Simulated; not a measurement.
# HfSn3O8: a trial structure relaxed, part 3 of 3

The task: take a trial cell of HfSn3O8 to zero force and stress.

DFT PBE, scalar-relativistic, plane waves, PAW. Earlier steps stand in the parts before.

## Step 4: Coarse relaxation, continued

The end of the coarse run is made exact in the group found at a tolerance of 0.06 Å and reduced to its primitive cell.

input.yaml reads:

```yaml
crystal:
  lattice:
    - [3.6297403597, 0.0, 0.0]
    - [0.0, 3.6297403597, 0.0]
    - [0.0, 0.0, 10.2638553452]
  atoms:
    - { symbol: Hf, position: [0.5, 0.5, 0.0] }
    - { symbol: Sn, position: [0.0, 0.0, 0.7503507499] }
    - { symbol: Sn, position: [0.0, 0.0, 0.2496492501] }
    - { symbol: Sn, position: [0.5, 0.5, 0.5] }
    - { symbol: O, position: [0.5, 0.0, 0.875944748] }
    - { symbol: O, position: [0.0, 0.5, 0.124055252] }
    - { symbol: O, position: [0.5, 0.0, 0.3745682442] }
    - { symbol: O, position: [0.0, 0.5, 0.6254317558] }
    - { symbol: O, position: [0.5, 0.0, 0.124055252] }
    - { symbol: O, position: [0.0, 0.5, 0.3745682442] }
    - { symbol: O, position: [0.5, 0.0, 0.6254317558] }
    - { symbol: O, position: [0.0, 0.5, 0.875944748] }
basis:
  ecutwfc: 420
kpoints:
  mp_grid: { grid: [6, 6, 2] }
hamiltonian:
  xc: pbe
scf:
  occupations: { method: gaussian, width: 0.1 }
  lower_state_search: "off"
output:
  forces: true
  stress: true
  eigenvalues: true
relax:
  adjacent_minimum: "off"
  f_tol: 0.04
  max_steps: 70
  cell: { stress_tol: 0.4 }
```

Command:

```bash
$ dft run input.yaml --threads 1 --pin off --max-ram 2560MiB --backend cpu --events-out ev --progress --plain --runs-dir out
```

Standard output, cut to the lines that bear on the results:

```text
[...]
relax step   2: F+E_penalty+E_count = -38335.91270996 eV  Δ(F+E_penalty+E_count) = -2.157e-8 eV  max|allowed force component| = 1.159e-2 eV/Å  Δτ_max = 0.0000 Å  P = +0.057 GPa  Ω = 135.226 Å³  stress off target by 1.15e-1 GPa  SCF on the basis re-selected at this cell (its energy is not [...]
SCF converged after 4 iterations
Free energy (F): -38335.912710 eV
[...]
E sigma→0 (E₀):  -38335.912581 eV
[...]
    - { symbol: O, position: [0.0, 0.5000000000000001, 0.124055252] }
    - { symbol: O, position: [0.5000000000000001, 0.0, 0.3745682442] }
    - { symbol: O, position: [0.0, 0.5000000000000001, 0.6254317557999999] }
    - { symbol: O, position: [0.5000000000000001, 0.0, 0.124055252] }
    - { symbol: O, position: [0.0, 0.5000000000000001, 0.3745682442] }
    - { symbol: O, position: [0.5000000000000001, 0.0, 0.6254317557999999] }
    - { symbol: O, position: [0.0, 0.5000000000000001, 0.875944748] }
```

Run time: 49 s. Hardware: 1 thread of Intel Xeon at 2.50GHz (Skylake/Cascade Lake), shared host; peak memory 0.53 GiB.

## Step 5: Final relaxation

The end of the coarse run is made exact in the group found at a tolerance of 0.06 Å and reduced to its primitive cell.

input.yaml, as its differences from that of step 4:

```diff
@@ -21,3 +21,3 @@
 kpoints:
-  mp_grid: { grid: [6, 6, 2] }
+  mp_grid: { grid: [10, 10, 4] }
 hamiltonian:
@@ -25,4 +25,3 @@
 scf:
-  occupations: { method: gaussian, width: 0.1 }
-  lower_state_search: "off"
+  occupations: { method: gaussian, width: 0.02 }
 output:
@@ -33,4 +32,4 @@
   adjacent_minimum: "off"
-  f_tol: 0.04
-  max_steps: 70
-  cell: { stress_tol: 0.4 }
+  f_tol: 0.01
+  max_steps: 80
+  cell: { stress_tol: 0.05 }
```

Command:

```bash
$ dft run input.yaml --threads 1 --pin off --max-ram 2560MiB --backend cpu --events-out ev --progress --plain --runs-dir out
```

Standard output:

```text
Warning: RAYON_NUM_THREADS=1 ignored (pool sized by the plan → 1); use --threads N
[... 10 set-up lines as earlier in the session ...]
Crystal: 12 atoms, lattice volume = 135.226 Å³
Basis set: ecut = 420 eV, 2595 PW (Γ), exchange–correlation on 50×50×144 points (8 copies of the dense FFT grid, shifted against one another)
Bands: 70, of which v1, the nominal top of the filled ones, is band 58 counted from 1 (57 counted from 0)
[... 1 set-up line as earlier in the session ...]
Space group: P4/mmm (ITA 123), of the structure as read, at distance tolerance 5.1e-5 Å
k-points: 63 of 400
[... 10 set-up lines as earlier in the session ...]
SCF iter   1: F=—  HF=-38335.928992 eV  |F-HF|=—  |Δ(HF+E_count)|=         —  Δρ=5.31e-3  dr2=5.50e-2  ethr=1.77e-3  ⟨swp⟩=6.0  Hψ=16001  notcnv=0  defer=27
preconditioner: auto → Resta (q_TF=auto, 2.659 Å⁻¹)  ε∞=4.5  [insulator: Δε(μ)=0.287 eV  Ē_g=18.256 eV  σ=0.020 eV  W_gap=1.00  n_scr=48 (ndim 8)  ℏωp=34.1 eV  f_vac=0.045  D(μ)=0.00/eV (n_scr^D=0)  ε∞_Penn≈4.5]
SCF iter   2: F=—  HF=-38335.917873 eV  |F-HF|=—  |Δ(HF+E_count)|=   1.11e-2  Δρ=1.89e-3  dr2=5.03e-3  ethr=4.74e-5  ⟨swp⟩=2.1  Hψ=7445  notcnv=0  defer=413
SCF iter   3: F=—  HF=-38335.918347 eV  |F-HF|=—  |Δ(HF+E_count)|=   4.74e-4  Δρ=9.06e-4  dr2=1.15e-3  ethr=4.34e-6  ⟨swp⟩=2.0  Hψ=6275  notcnv=0  defer=413
SCF iter   4: F=—  HF=-38335.918924 eV  |F-HF|=—  |Δ(HF+E_count)|=   5.77e-4  Δρ=3.45e-4  dr2=1.53e-4  ethr=9.90e-7  ⟨swp⟩=2.0  Hψ=7948  notcnv=0  defer=413
SCF iter   5: F=—  HF=-38335.919003 eV  |F-HF|=—  |Δ(HF+E_count)|=   7.88e-5  Δρ=1.49e-4  dr2=3.71e-5  ethr=1.32e-7  ⟨swp⟩=2.0  Hψ=7378  notcnv=0  defer=413
SCF iter   6: F=—  HF=-38335.918725 eV  |F-HF|=—  |Δ(HF+E_count)|=   2.77e-4  Δρ=6.06e-5  dr2=5.94e-6  ethr=3.20e-8  ⟨swp⟩=2.0  Hψ=6408  notcnv=0  defer=413
SCF iter   7: F=—  HF=-38335.918733 eV  |F-HF|=—  |Δ(HF+E_count)|=   7.99e-6  Δρ=3.60e-5  dr2=1.74e-6  ethr=5.12e-9  ⟨swp⟩=2.0  Hψ=6407  notcnv=0  defer=413
SCF iter   8: F=-38335.918734 eV  HF=-38335.918734 eV  |F-HF|=3.47e-8  |Δ(HF+E_count)|=   7.72e-7  Δρ=6.94e-6  dr2=5.42e-8  ethr=8.62e-11  ⟨swp⟩=9.2  Hψ=22052  notcnv=0
SCF 1 converged in 8 iterations: F = -38335.918734 eV  dr2 = 5.42e-8
relax step   1: F+E_penalty+E_count = -38335.91873427 eV  Δ(F+E_penalty+E_count) = +0.000e0 eV  max|allowed force component| = 1.394e-2 eV/Å  Δτ_max = 0.0000 Å  P = +0.087 GPa  Ω = 135.226 Å³  (8 SCF iters, dr2 threshold 1.00e-7 eV, accepted)
Crystal: 12 atoms, lattice volume = 135.289 Å³
[... 2 set-up lines as earlier in the session ...]
iter 1 solved again at ethr=3.67e-8 eV; its pass at ethr=3.10e-3 eV (dr2=4.26e-5 eV) is discarded
SCF iter   1: F=—  HF=-38335.918721 eV  |F-HF|=—  |Δ(HF+E_count)|=         —  Δρ=1.60e-4  dr2=4.27e-5  ethr=3.67e-8  ⟨swp⟩=2.0  Hψ=16762  notcnv=0
preconditioner: auto → Resta (q_TF=auto, 2.659 Å⁻¹)  ε∞=4.5  [insulator: Δε(μ)=0.301 eV  Ē_g=18.258 eV  σ=0.020 eV  W_gap=1.00  n_scr=48 (ndim 8)  ℏωp=34.1 eV  f_vac=0.050  D(μ)=0.00/eV (n_scr^D=0)  ε∞_Penn≈4.5]
SCF iter   2: F=—  HF=-38335.918390 eV  |F-HF|=—  |Δ(HF+E_count)|=   3.31e-4  Δρ=7.75e-5  dr2=9.95e-6  ethr=3.67e-8  ⟨swp⟩=2.6  Hψ=6994  notcnv=0
SCF iter   3: F=—  HF=-38335.918380 eV  |F-HF|=—  |Δ(HF+E_count)|=   1.05e-5  Δρ=2.78e-5  dr2=1.59e-6  ethr=8.58e-9  ⟨swp⟩=2.8  Hψ=7630  notcnv=0
SCF iter   4: F=—  HF=-38335.918380 eV  |F-HF|=—  |Δ(HF+E_count)|=   2.64e-7  Δρ=1.18e-5  dr2=1.96e-7  ethr=1.37e-9  ⟨swp⟩=2.0  Hψ=5650  notcnv=0
SCF iter   5: F=—  HF=-38335.918380 eV  |F-HF|=—  |Δ(HF+E_count)|=   4.82e-9  Δρ=5.53e-6  dr2=3.71e-8  ethr=1.69e-10  ⟨swp⟩=2.0  Hψ=6867  notcnv=0
SCF iter   6: F=-38335.918380 eV  HF=-38335.918380 eV  |F-HF|=2.88e-9  |Δ(HF+E_count)|=   1.25e-9  Δρ=1.64e-6  dr2=3.30e-9  ethr=2.57e-11  ⟨swp⟩=8.8  Hψ=19083  notcnv=0
SCF 2 converged in 6 iterations: F = -38335.918380 eV  dr2 = 3.30e-9
relax step   2: F+E_penalty+E_count = -38335.91837957 eV  Δ(F+E_penalty+E_count) = +3.547e-4 eV  max|allowed force component| = 6.020e-3 eV/Å  Δτ_max = 0.0011 Å  P = -0.003 GPa  Ω = 135.289 Å³  energy of the carried Pulay correction = -3.743e-4 eV  (6 SCF iters, dr2 threshold 2.98e-8 eV, accepted)
Crystal: 12 atoms, lattice volume = 135.286 Å³
iter 1 solved again at ethr=1.54e-9 eV; its pass at ethr=3.10e-3 eV (dr2=1.79e-6 eV) is discarded
SCF iter   1: F=—  HF=-38335.918743 eV  |F-HF|=—  |Δ(HF+E_count)|=         —  Δρ=5.30e-5  dr2=1.90e-6  ethr=1.54e-9  ⟨swp⟩=3.0  Hψ=16891  notcnv=0
preconditioner: auto → Resta (q_TF=auto, 2.659 Å⁻¹)  ε∞=4.5  [insulator: Δε(μ)=0.305 eV  Ē_g=18.257 eV  σ=0.020 eV  W_gap=1.00  n_scr=48 (ndim 8)  ℏωp=34.1 eV  f_vac=0.050  D(μ)=0.00/eV (n_scr^D=0)  ε∞_Penn≈4.5]
SCF iter   2: F=—  HF=-38335.918410 eV  |F-HF|=—  |Δ(HF+E_count)|=   3.33e-4  Δρ=2.64e-5  dr2=6.02e-7  ethr=1.54e-9  ⟨swp⟩=2.0  Hψ=7622  notcnv=0
SCF iter   3: F=—  HF=-38335.918410 eV  |F-HF|=—  |Δ(HF+E_count)|=   1.35e-7  Δρ=7.83e-6  dr2=8.37e-8  ethr=5.19e-10  ⟨swp⟩=2.4  Hψ=7435  notcnv=0
SCF iter   4: F=—  HF=-38335.918410 eV  |F-HF|=—  |Δ(HF+E_count)|=   1.62e-8  Δρ=2.75e-6  dr2=9.92e-9  ethr=7.22e-11  ⟨swp⟩=2.0  Hψ=6490  notcnv=0
SCF iter   5: F=-38335.918410 eV  HF=-38335.918410 eV  |F-HF|=8.29e-10  |Δ(HF+E_count)|=  9.09e-10  Δρ=9.72e-7  dr2=1.15e-9  ethr=8.05e-12  ⟨swp⟩=6.9  Hψ=17470  notcnv=0
SCF 3 converged in 5 iterations: F = -38335.918410 eV  dr2 = 1.15e-9
relax step   3: F+E_penalty+E_count = -38335.91840978 eV  Δ(F+E_penalty+E_count) = -3.021e-5 eV  max|allowed force component| = 1.222e-3 eV/Å  Δτ_max = 0.0003 Å  P = +0.000 GPa  Ω = 135.286 Å³  energy of the carried Pulay correction = -3.525e-4 eV  (5 SCF iters, dr2 threshold 9.34e-9 eV, accepted)
Initial wavefunctions: pseudopotential atomic-orbital guess (no wavefunctions were taken with the density)
iter 1 solved again at ethr=8.68e-8 eV; its pass at ethr=3.10e-3 eV (dr2=1.01e-4 eV) is discarded
SCF iter   1: F=—  HF=-38335.918982 eV  |F-HF|=—  |Δ(HF+E_count)|=         —  Δρ=4.51e-6  dr2=7.50e-9  ethr=8.68e-8  ⟨swp⟩=3.5  Hψ=27935  notcnv=0
eigensolver tolerance schedule: the retry pair's looser diagonalisation over-reported the residual by 13412.22 of it (diagonalisation noise at 0.60 of the residual, at the tolerance the schedule requests for it); recorded, not acted on — ethr = c·dr2/N_el stays at c = 1.0e-1
preconditioner: auto → Resta (q_TF=auto, 2.659 Å⁻¹)  ε∞=4.5  [insulator: Δε(μ)=0.305 eV  Ē_g=18.258 eV  σ=0.020 eV  W_gap=1.00  n_scr=48 (ndim 8)  ℏωp=34.1 eV  f_vac=0.050  D(μ)=0.00/eV (n_scr^D=0)  ε∞_Penn≈4.5]
SCF iter   2: F=—  HF=-38335.918649 eV  |F-HF|=—  |Δ(HF+E_count)|=   3.32e-4  Δρ=2.59e-6  dr2=4.24e-9  ethr=6.47e-12  ⟨swp⟩=4.0  Hψ=12494  notcnv=0
SCF iter   3: F=—  HF=-38335.918649 eV  |F-HF|=—  |Δ(HF+E_count)|=  7.13e-10  Δρ=1.59e-6  dr2=1.05e-9  ethr=3.66e-12  ⟨swp⟩=2.0  Hψ=5701  notcnv=0
SCF iter   4: F=-38335.918649 eV  HF=-38335.918649 eV  |F-HF|=5.09e-11  |Δ(HF+E_count)|=   1.43e-9  Δρ=3.54e-7  dr2=8.61e-11  ethr=1.00e-12  ⟨swp⟩=4.0  Hψ=19401  notcnv=0
SCF 4 converged in 4 iterations: F = -38335.918649 eV  dr2 = 8.61e-11
relax step   4: F+E_penalty+E_count = -38335.91864947 eV  Δ(F+E_penalty+E_count) = -2.397e-4 eV  max|allowed force component| = 1.238e-3 eV/Å  Δτ_max = 0.0000 Å  P = +0.004 GPa  Ω = 135.286 Å³  stress off target by 2.17e-2 GPa  SCF on the basis re-selected at this cell (its energy is not comparable with the rows above)  (4 SCF iters)
basis re-selected at this cell: Δ(F+E_penalty+E_count) = -2.397e-4 eV, ΔP = +0.004 GPa vs the last step (what re-selecting the basis moved, of the pressure what is left beyond the Pulay correction that the steps carried, after the strain that the cell walked since its last selection, with what the two solves' SCF thresholds leave and, on support functions, any second-order correction that the steps lacked; it is no measure of the basis error at this ecutwfc). This SCF's stress stands 2.17e-2 GPa from its target on what of the cell is left free (relax.cell.stress_tol is 5.00e-2 GPa) and its largest allowed force component is 1.24e-3 eV/Å (relax.f_tol is 1.00e-2 eV/Å): within both
SCF converged after 4 iterations
Free energy (F): -38335.918649 eV
Harris-Foulkes:  -38335.918649 eV  (|F-HF|=5.09e-11)
Internal energy: -38335.918649 eV  (E = F + TS)
E sigma→0 (E₀):  -38335.918649 eV
Fermi energy:    12.308884 eV
--- Per-component energies (eV) ---
  E_band       = -84.087672
  E_kinetic    = 2390.644321
  E_local      = -10826.498312  (includes V_loc(G=0)·N_el)
  E_nonlocal   = -947.222749
  E_hartree    = 5287.182383
  E_xc         = -2029.141343
  E_vxc        = -1299.529296  (∫ρ·V_xc dr)
  E_paw        = -20632.856377  (= ΣΔE_a)
  E_vpaw       = 24.134218  (= ΣTr[D̂ρ^β])
  E_aug_tail   = 0.019576  (compensation charges beyond the density's cutoff)
  E_ewald      = -11578.046149
  E_smearing   = -0.000000  (= −TS)
  E_closure    = 0.000000  (closes the sum)
  Σ components = -38335.918649   (vs F -38335.918649, Δ=0.00e0)
--- Forces (eV/Å), atoms counted from 1 ---
  atom   1  Hf     0.00000000     0.00000000     0.00000000
  atom   2  Sn     0.00000000     0.00000000    -0.00123837
  atom   3  Sn     0.00000000     0.00000000     0.00123837
  atom   4  Sn     0.00000000     0.00000000     0.00000000
  atom   5  O      0.00000000     0.00000000    -0.00066062
  atom   6  O      0.00000000     0.00000000     0.00066062
  atom   7  O      0.00000000     0.00000000     0.00003910
  atom   8  O      0.00000000     0.00000000    -0.00003910
  atom   9  O      0.00000000     0.00000000     0.00066062
  atom  10  O      0.00000000     0.00000000     0.00003910
  atom  11  O      0.00000000     0.00000000    -0.00003910
  atom  12  O      0.00000000     0.00000000    -0.00066062
  max |Σ_I F_I| component: 1.04e-17 eV/Å
--- Stress (GPa, compression-positive) ---
       -0.004832       0.000000       0.000000
        0.000000      -0.004832       0.000000
        0.000000       0.000000       0.021654
  P = ⅓ Tr σ = 0.0040 GPa (0.040 kbar)
--- Band table (eV; the first three rows and the last of 63) ---
  k-point 0: bands = ["-48.9297", "-17.6588", "-17.5297", "-17.5297", "-8.9154", "-8.7350", "-8.5616", "-8.4636", "-8.4636", "-8.4133", "-8.4133", "-8.4125", "-8.3903", "-8.3671", "-8.3601", "-8.3601", "-8.3503", "-8.3323", "-8.3213", "-7.1140", "-6.3527", "-6.1984", "-5.2020", "-4.1591", "-3.6183", "-3.5553", "-3.5521", "1.1722", "1.1722", "1.1902", "1.2080", "1.2080", "1.2099", "1.3026", "4.3373", "6.7229", "7.0550", "7.0550", "7.1808", "7.1808", "7.3036", "8.4236", "8.6022", "8.6022", "8.7482", "8.7482", "10.1162", "10.5993", "10.9976", "11.0064", "11.0064", "11.0894", "11.0894", "11.6823", "11.6823", "11.7847", "11.7847", "12.0704", "12.4611", "14.9115", "14.9133", "16.5322", "16.6954", "17.6845", "18.2312", "19.0414", "19.6964", "19.6964", "20.1757", "20.1757"]
  k-point 1: bands = ["-48.9297", "-17.6588", "-17.5297", "-17.5297", "-8.9137", "-8.7388", "-8.5594", "-8.4635", "-8.4635", "-8.4135", "-8.4135", "-8.4123", "-8.3908", "-8.3668", "-8.3600", "-8.3600", "-8.3503", "-8.3323", "-8.3213", "-7.0759", "-6.5674", "-5.9599", "-5.2668", "-4.1595", "-3.6123", "-3.5724", "-3.5407", "1.1722", "1.1722", "1.1895", "1.2080", "1.2080", "1.2099", "1.3025", "4.4924", "6.0176", "6.9230", "6.9230", "7.4197", "7.4197", "8.1540", "8.2391", "8.2391", "8.4629", "9.0304", "9.0304", "9.8353", "10.3800", "10.8643", "10.8643", "10.9710", "11.2476", "11.2476", "11.6032", "11.6032", "11.8219", "11.8219", "11.9321", "12.9701", "14.4421", "15.1711", "16.5198", "16.6954", "17.8277", "18.3166", "18.7983", "19.4898", "19.4898", "20.5804", "20.5804"]
  k-point 2: bands = ["-48.9297", "-17.6588", "-17.5297", "-17.5297", "-8.9120", "-8.7427", "-8.5572", "-8.4634", "-8.4634", "-8.4137", "-8.4137", "-8.4121", "-8.3913", "-8.3665", "-8.3599", "-8.3599", "-8.3503", "-8.3323", "-8.3213", "-7.0205", "-6.7057", "-5.7878", "-5.3587", "-4.1599", "-3.6015", "-3.5874", "-3.5362", "1.1722", "1.1722", "1.1889", "1.2080", "1.2080", "1.2099", "1.3025", "4.7444", "5.5075", "6.8619", "6.8619", "7.7359", "7.7359", "7.8710", "7.8710", "8.5081", "9.1711", "9.1711", "9.1775", "9.4077", "9.6540", "10.7840", "10.7840", "11.3610", "11.3844", "11.3844", "11.4953", "11.4953", "11.6718", "11.8439", "11.8439", "13.6140", "13.9056", "15.2514", "16.4994", "16.6954", "18.1604", "18.3200", "18.4634", "19.3708", "19.3708", "20.6642", "21.2358"]
  k-point 62: bands = ["-48.9220", "-17.7359", "-17.7359", "-17.5583", "-8.9090", "-8.9090", "-8.7095", "-8.7095", "-8.4519", "-8.4519", "-8.4127", "-8.4048", "-8.3898", "-8.3463", "-8.3386", "-8.3327", "-8.3327", "-8.3307", "-8.3256", "-5.4278", "-5.4278", "-4.8222", "-4.8222", "-4.2664", "-4.2664", "-3.7080", "-3.7080", "1.1833", "1.1913", "1.1915", "1.1915", "1.1927", "1.2127", "1.2127", "3.8948", "4.0606", "4.0752", "6.2718", "6.3808", "6.5718", "6.9669", "7.3623", "7.3623", "8.2443", "8.2443", "8.4915", "10.5260", "10.5260", "10.7037", "11.2073", "11.2073", "11.8391", "11.9056", "11.9089", "11.9403", "12.0450", "12.1400", "12.1566", "14.1789", "15.6896", "15.7178", "17.0263", "18.2536", "18.6888", "18.6888", "20.2169", "20.2923", "20.2923", "21.1050", "21.1050"]
--- Relaxed structure (3 steps of the walk, 3 accepted, 1 SCFs on fresh bases) ---
  F+E_penalty+E_count = -38335.91864947 eV   max|allowed force component| = 1.238e-3 eV/Å   (the final SCF, on the basis selected at the relaxed cell)
  cell:  # Å, volume = 135.2855 Å³
    - [3.6302566576979376, 2.1280517793835385e-36, 0.0]
    - [2.1280517793835385e-36, 3.6302566576979376, 0.0]
    - [0.0, 0.0, 10.26541914344943]
  atoms:
    - { symbol: Hf, position: [0.5, 0.5, 6.602064575280081e-22] }
    - { symbol: Sn, position: [-2.5752616307000565e-35, -1.4119895258868518e-36, 0.7504242302004466] }
    - { symbol: Sn, position: [-2.24363840260186e-35, 1.6451621081433962e-36, 0.2495757697995533] }
    - { symbol: Sn, position: [0.5, 0.5, 0.5] }
    - { symbol: O, position: [0.5, 5.013210518515704e-36, 0.8759934337859097] }
    - { symbol: O, position: [-7.51333876159976e-36, 0.5, 0.12400656621409034] }
    - { symbol: O, position: [0.5, -2.4483121136937154e-36, 0.3745500390810811] }
    - { symbol: O, position: [3.1452390539938317e-35, 0.5, 0.6254499609189188] }
    - { symbol: O, position: [0.5, 1.6969782375337392e-36, 0.12400656621409034] }
    - { symbol: O, position: [3.2281448610183805e-35, 0.5, 0.3745500390810811] }
    - { symbol: O, position: [0.5, -2.03378307857097e-36, 0.6254499609189188] }
    - { symbol: O, position: [-5.0261645508632884e-36, 0.5, 0.8759934337859097] }
```

Run time: 5.1 min. Hardware: 1 thread of Intel Xeon at 2.50GHz (Skylake/Cascade Lake), shared host; peak memory 0.74 GiB.

Step by step:

| step | E - E(step 1) (eV/cell) | largest force component (eV/Å) | pressure (GPa) | volume (Å³) |
| --- | --- | --- | --- | --- |
| 1 | 0.0000 | 0.0139 | 0.09 | 135.23 |
| 2 | 0.0004 | 0.0060 | 0.00 | 135.29 |
| 3 | 0.0003 | 0.0012 | 0.00 | 135.29 |
| 4 | 0.0001 | 0.0012 | 0.00 | 135.29 |

Step 1 is the start. Step 4 repeats the geometry before it on a plane-wave basis chosen anew for that cell, so its energy need not be comparable with the rows above.

|  | before | after | change |
| --- | --- | --- | --- |
| a (Å) | 3.630 | 3.630 | 0.0 % |
| b (Å) | 3.630 | 3.630 | 0.0 % |
| c (Å) | 10.264 | 10.265 | 0.0 % |
| volume (Å³/atom) | 11.27 | 11.27 | 0.0 % |
| shortest distance (Å) | 2.217 | 2.217 | 0.0 % |
| space group (0.01 Å) | P4/mmm | P4/mmm | same |

Forces and stress were held to the start's 16 operations: a distortion of lower symmetry was not tested.

## Step 6: Results

What follows sums up all 3 parts. Changes of volume or cell count from the first structure of part 1.

| quantity | value |
| --- | --- |
| symmetry at the end (tolerance 0.02 Å) | space group P4/mmm (No. 123) |
| conventional cell | a = 3.630 Å, b = 3.630 Å, c = 10.265 Å, α = 90.00°, β = 90.00°, γ = 90.00° |
| volume | 11.27 Å³/atom |
| energy over the elements (uncorrected; H, N, O, F and Cl as molecules), grey Sn | -1.85 eV/atom |
| gap on the mesh | 0.30 eV |

What this shows: The space group P4/mmm (No. 123) is kept, and the volume per atom shrinks by 23.3 % from the first guess. It lies below the elements, which doesn't yet make it stable: competing phases were not computed in this session. No finished test with a distortion of lower symmetry is shown, so the end may be a saddle point. These runs have no spin-orbit coupling; with Hf it would split and shift bands.
